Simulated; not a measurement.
Run this with the program, Python API and show what comes out.

`ip_c2h7asbn.py`:
```python
import dft as az

BASIS = "def2-SVPD"
XC = "B3LYP"


def energy(molecule, charge=0, unpaired=0):
    calc = molecule.calculation().basis(gaussian=BASIS).functional(XC)
    if charge:
        calc = calc.charge(charge)
    if unpaired:
        calc = calc.spin("collinear", total=unpaired)
    return calc.run(threads=1).report["free_energy_ev"]

geometry_ang = [
    ("N", (2.5785, 1.1672, 0.7603)),
    ("C", (1.7557, 0.3545, 0.8044)),
    ("C", (0.7131, -0.6748, 0.8612)),
    ("B", (-0.1232, -0.7126, -0.5083)),
    ("As", (-1.355, 0.9254, -0.6523)),
    ("H", (1.1906, -1.6632, 1.0248)),
    ("H", (0.033, -0.4622, 1.7121)),
    ("H", (-0.7947, -1.6968, -0.5305)),
    ("H", (0.6144, -0.7363, -1.4453)),
    ("H", (-2.1321, 0.8438, 0.7022)),
    ("H", (-2.1695, 0.5737, -1.9397)),
    ("H", (-0.3108, 2.0813, -0.789)),
]
system = az.Crystal.molecule()
for symbol, xyz in geometry_ang:
    system = system.atom(symbol, xyz)

parent = energy(system, 0, 0)
cation = energy(system, 1, 1)
print(f"E(N)   = {parent:.5f} eV")
print(f"E(N-1) = {cation:.5f} eV  (1 unpaired)")
print(f"vertical ionisation energy {cation - parent:.3f} eV")
anion = energy(system, -1, 1)
print(f"E(N+1) = {anion:.5f} eV  (1 unpaired)")
print(f"vertical electron affinity {parent - anion:.3f} eV" + ("" if anion < parent else " (unbound in this basis)"))
print(f"fundamental gap IP - EA = {cation + anion - 2 * parent:.3f} eV")
```

Running `python ip_c2h7asbn.py` prints:
```text
E(N)   = -65184.58213 eV
E(N-1) = -65174.52085 eV  (1 unpaired)
vertical ionisation energy 10.061 eV
E(N+1) = -65185.05453 eV  (1 unpaired)
vertical electron affinity 0.472 eV
fundamental gap IP - EA = 9.589 eV
```

At this unrelaxed geometry removing an electron costs 10.06 eV and adding one releases 0.47 eV.

Total energies depend on the basis set; only differences at equal settings carry meaning. The geometry is a force-field or estimated start, not a minimum of this method, and the basis set is short of its limit. All parts are taken at fixed geometry, without zero-point energy. At an unrelaxed start these energies can be a whole eV from those at the minimum, and a small affinity can change sign. b3lyp holds the VWN-RPA fit, as in Gaussian; the form of ORCA and Turbomole is b3lyp5. Wall time of the script: 110 s on 1 thread of Arm Neoverse V2 (shared host), peak memory 0.97 GiB.

(Lines on the test bed's own set-up are left out of the output.)
